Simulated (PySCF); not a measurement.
# SeO2 (selenium dioxide) at 6 levels

We compute a comparison of 6 runs (B2PLYP/STO-3G, PBE0/STO-3G, MP2/STO-3G, CCSDT/STO-3G, CISD/STO-3G, CCSD(T)/STO-3G) of SeO2 (selenium dioxide). Input form: a Python script.

The results are computed with PySCF 2.14.0.

21 further runs of the same task are left out: 11 that didn't finish, 10 set aside as unsound or not needed.

## 1. Starting point

SeO2 has 3 atoms, charge 0, and is taken as a singlet. As SMILES, `O=[Se]=O`. One bond was lengthened or shortened from a relaxed shape.

Bond lengths: O1–Se2 1.919 Å, Se2–O3 1.599 Å. Angles: O1–Se2–O3 113.8°.

## 2. The energy at B2PLYP/STO-3G (run 1)

Input file job.py:

```python
from pyscf import gto, dft, mp

mol = gto.M(
    atom='''
O      1.215421    -2.902786     0.313810
Se    -0.974872    -0.127934    -0.493729
O      0.124495     2.568270     0.314526
''',
    unit='bohr',
    basis='sto-3g',
    verbose=3,
    spin=0,
    max_memory=1860,
)

myscf = dft.RKS(mol)
myscf.xc = '0.53*HF + 0.47*B88, 0.73*LYP'
myscf.grids.level = 5
myscf.conv_tol = 1e-10
myscf.kernel()
if not myscf.converged:
    myscf = myscf.newton().run(myscf.mo_coeff, myscf.mo_occ)

pt = mp.MP2(myscf, frozen=11).run()
e_final = myscf.e_tot + 0.27 * pt.e_corr
print('PT2 part  %.8f' % (0.27 * pt.e_corr))
print('E = %.10f Eh' % e_final)
```

Launch:

```
OMP_NUM_THREADS=1 python job.py
```

Output:

```text
converged SCF energy = -2522.4523885463
E(RMP2) = -2522.88741281176  E_corr = -0.435024265460406
E(SCS-RMP2) = -2522.88559953116  E_corr = -0.433210984853783
PT2 part  -0.11745655
E = -2522.5698450980 Eh
```

Wall time 4.2 s (1 thread of Arm Neoverse V1, shared host); peak memory 0.23 GiB.

## 3. The energy at PBE0/STO-3G (run 2)

Input file calc.py:

```python
from pyscf import gto, dft

mol = gto.M(
    atom='O 0.643173 -1.536088 0.166061; Se -0.515880 -0.067700 -0.261270; O 0.065880 1.359070 0.166440',
    verbose=3,
    max_memory=1860,
    spin=0,
    basis='sto-3g',
    charge=0,
)

mf = dft.RKS(mol, xc='pbe0')
mf.conv_tol = 1e-10
mf.grids.level = 5
mf.kernel()
if not mf.converged:
    mf = mf.newton().run(mf.mo_coeff, mf.mo_occ)

e_final = mf.e_tot
print('E = %.10f Eh' % e_final)
```

Launch:

```
OMP_NUM_THREADS=1 python calc.py
```

Output:

```text
converged SCF energy = -2522.69345568982
E = -2522.6934556898 Eh
```

Run time: 3.6 s. Hardware: 1 thread of Arm Neoverse V1, shared host; peak memory 0.23 GiB.

Runs 3 to 4 aren't shown in full; the table further down has their settings and results.

## 4. The energy at CISD/STO-3G (run 5)

Input file run.py:

```python
from pyscf import gto, ci

mol = gto.M(
    atom=[
    ('O', (0.643173, -1.536088, 0.166061)),
    ('Se', (-0.515880, -0.067700, -0.261270)),
    ('O', (0.065880, 1.359070, 0.166440)),
],
    max_memory=1860,
    charge=0,
    spin=0,
    basis='sto-3g',
    verbose=4,
)

mf = mol.RHF()
mf.conv_tol = 1e-10
mf.kernel()
if not mf.converged:
    mf = mf.newton().run(mf.mo_coeff, mf.mo_occ)

cisd = ci.CISD(mf, frozen=11)
cisd.kernel()
etot = cisd.e_tot
print('E = %.10f Eh' % etot)
```

Launch:

```
OMP_NUM_THREADS=1 python run.py
```

Output:

```text
PySCF version 2.14.0

[INPUT] num. atoms = 3
[INPUT] num. electrons = 50
[INPUT] charge = 0
[INPUT] spin (= nelec alpha-beta = 2S) = 0
[INPUT] symmetry False subgroup None
[INPUT] Mole.unit = angstrom
[INPUT] Symbol           X                Y                Z      unit          X                Y                Z       unit  Magmom
[INPUT]  1 O      0.643173000000  -1.536088000000   0.166061000000 AA    1.215420820715  -2.902785623231   0.313809809971 Bohr   0.0
[INPUT]  2 Se    -0.515880000000  -0.067700000000  -0.261270000000 AA   -0.974871913141  -0.127934458633  -0.493728744565 Bohr   0.0
[INPUT]  3 O      0.065880000000   1.359070000000   0.166440000000 AA    0.124495157086   2.568270084113   0.314526016173 Bohr   0.0

nuclear repulsion = 176.493757543537
number of shells = 14
number of NR pGTOs = 84
number of NR cGTOs = 28
basis = sto-3g
ecp = {}

******** <class 'pyscf.scf.hf.RHF'> ********
method = RHF
initial guess = minao
damping factor = 0
level_shift factor = 0
DIIS = <class 'pyscf.scf.diis.CDIIS'>
diis_start_cycle = 1
diis_space = 8
diis_damp = 0
SCF conv_tol = 1e-10
SCF conv_tol_grad = None
SCF max_cycles = 50
direct_scf = True
direct_scf_tol = 1e-13
Set gradient conv threshold to 1e-05
Initial guess from minao.
init E= -2517.5464932007
  HOMO = -0.479028417492685  LUMO = -0.352929855393604  gap/eV = 3.43132
cycle= 1 E= -2520.84181384752  delta_E= -3.3  |g|= 0.47  |ddm|= 2.87
  HOMO = -0.137083303825478  LUMO = 0.115155413876779  gap/eV = 6.86377
cycle= 2 E= -2520.79114797326  delta_E= 0.0507  |g|= 0.653  |ddm|= 1.51
  HOMO = -0.213667304546102  LUMO = 0.0849896297821714  gap/eV = 8.12687
cycle= 3 E= -2520.9321636331  delta_E= -0.141  |g|= 0.26  |ddm|= 1.09
  HOMO = -0.231507030965039  LUMO = 0.0733771910787001  gap/eV = 8.29632
cycle= 4 E= -2520.9544595078  delta_E= -0.0223  |g|= 0.0566  |ddm|= 0.302
  HOMO = -0.24496671925168  LUMO = 0.0816574062088814  gap/eV = 8.88790
cycle= 5 E= -2520.96067221874  delta_E= -0.00621  |g|= 0.0609  |ddm|= 0.254
  HOMO = -0.249256087092158  LUMO = 0.0808233646153941  gap/eV = 8.98192
cycle= 6 E= -2520.96471317293  delta_E= -0.00404  |g|= 0.0527  |ddm|= 0.172
  HOMO = -0.280441352192052  LUMO = 0.0948802436360861  gap/eV = 10.21302
cycle= 7 E= -2520.97287343948  delta_E= -0.00816  |g|= 0.028  |ddm|= 0.759
  HOMO = -0.260389983860009  LUMO = 0.0823461267601146  gap/eV = 9.32632
cycle= 8 E= -2520.97231435748  delta_E= 0.000559  |g|= 0.0309  |ddm|= 0.272
  HOMO = -0.270054543974925  LUMO = 0.0888190980062811  gap/eV = 9.76545
cycle= 9 E= -2520.9733910462  delta_E= -0.00108  |g|= 0.00439  |ddm|= 0.247
  HOMO = -0.267123382844668  LUMO = 0.0872236684105041  gap/eV = 9.64227
cycle= 10 E= -2520.9734000954  delta_E= -9.05e-06  |g|= 0.00491  |ddm|= 0.0647
  HOMO = -0.268878118922191  LUMO = 0.0883984739737352  gap/eV = 9.72199
cycle= 11 E= -2520.97342651495  delta_E= -2.64e-05  |g|= 0.000559  |ddm|= 0.0331
  HOMO = -0.268730927496222  LUMO = 0.0882888788060998  gap/eV = 9.71500
cycle= 12 E= -2520.97342705171  delta_E= -5.37e-07  |g|= 0.00027  |ddm|= 0.00318
  HOMO = -0.26867469049026  LUMO = 0.0882657809787112  gap/eV = 9.71284
cycle= 13 E= -2520.97342715486  delta_E= -1.03e-07  |g|= 0.000239  |ddm|= 0.00263
  HOMO = -0.268714932893025  LUMO = 0.0882945211309231  gap/eV = 9.71472
cycle= 14 E= -2520.97342721054  delta_E= -5.57e-08  |g|= 7.19e-05  |ddm|= 0.00108
  HOMO = -0.26874126073871  LUMO = 0.088312446938247  gap/eV = 9.71593
cycle= 15 E= -2520.97342721535  delta_E= -4.81e-09  |g|= 2.11e-06  |ddm|= 0.000403
  HOMO = -0.268741533336953  LUMO = 0.0883125428198248  gap/eV = 9.71594
cycle= 16 E= -2520.97342721536  delta_E= -9.09e-13  |g|= 1.04e-06  |ddm|= 1.17e-05
  HOMO = -0.268741546006812  LUMO = 0.0883123997767597  gap/eV = 9.71593
Extra cycle  E= -2520.97342721536  delta_E= -3.64e-12  |g|= 4.83e-07  |ddm|= 2.61e-06
converged SCF energy = -2520.97342721536

******** <class 'pyscf.ci.cisd.RCISD'> ********
CISD nocc = 14, nmo = 17
frozen orbitals 11
max_cycle = 50
direct = 0
conv_tol = 1e-09
max_cycle = 50
max_space = 12
lindep = 0
nroots = 1
Init t2, MP2 energy = -0.164079541901975
RCISD converged
E(RCISD) = -2521.181565906286  E_corr = -0.2081386909272516
E = -2521.1815659063 Eh
```

Run time: 0.82 s. Hardware: 1 thread of Arm Neoverse V1, shared host; peak memory 0.12 GiB.

## 5. The energy at CCSD(T)/STO-3G (run 6)

Input file run.py:

```python
from pyscf import gto, cc

mol = gto.M(
    atom='O 0.643173 -1.536088 0.166061; Se -0.515880 -0.067700 -0.261270; O 0.065880 1.359070 0.166440',
    spin=0,
    max_memory=1860,
    verbose=3,
    charge=0,
    basis='sto-3g',
)

mf = mol.RHF()
mf.conv_tol = 1e-10
mf.kernel()
if not mf.converged:
    mf = mf.newton().run(mf.mo_coeff, mf.mo_occ)

mycc = cc.CCSD(mf, frozen=11)
mycc.kernel()
e_t = mycc.ccsd_t()
energy = mycc.e_tot + e_t
print(f'total energy: {energy:.8f} hartree')
```

Launch:

```
OMP_NUM_THREADS=1 python run.py
```

Output:

```text
converged SCF energy = -2520.97342721536
E(CCSD) = -2521.2052116487  E_corr = -0.2317844333412641
CCSD(T) correction = -0.0720229134585679
total energy: -2521.27723456 hartree
```

Wall time 0.98 s (1 thread of Arm Neoverse V1, shared host); peak memory 0.12 GiB.

## 6. All runs side by side

```
run           level  frozen core orbitals  integration grid   energy (Eh)  dipole moment (D) of the reference  HOMO energy (eV)  LUMO energy (eV)  wall time
  1   B2PLYP/STO-3G                    11                 5  -2522.569845                                1.31             -4.84              0.41      4.2 s
  2     PBE0/STO-3G                     –                 5  -2522.693456                                1.13             -3.78             -0.63      3.6 s
  3      MP2/STO-3G                    11                 –  -2521.137507                                1.97             -7.31              2.40     0.78 s
  4    CCSDT/STO-3G                    11                 –  -2521.242812                                1.97             -7.31              2.40      5.4 s
  5     CISD/STO-3G                    11                 –  -2521.181566                                1.97             -7.31              2.40     0.82 s
  6  CCSD(T)/STO-3G                    11                 –  -2521.277235                                1.97             -7.31              2.40     0.98 s
```

## 7. What came out

```
                                           quantity           value
                                run 6: total energy  -2521.27723 Eh
        run 6: dipole moment (Hartree–Fock density)          1.97 D
         run 6: HOMO energy (Hartree–Fock orbitals)        -7.31 eV
         run 6: LUMO energy (Hartree–Fock orbitals)         2.40 eV
       run 6: HOMO–LUMO gap (Hartree–Fock orbitals)         9.72 eV
run 6: correlation energy (11 core orbitals frozen)      -303.8 mEh
                              run 6: (T) correction      -72.02 mEh
                               run 6: T1 diagnostic           0.114
```

In words: Totals of different functionals can't be ranked against each other. In run 6 the T1 diagnostic is large, so a single reference may not serve. In runs 1, 2, 3, 4, 5, 6 the basis is minimal, so the values are rough. All runs together took 16 s, the longest 5.4 s.
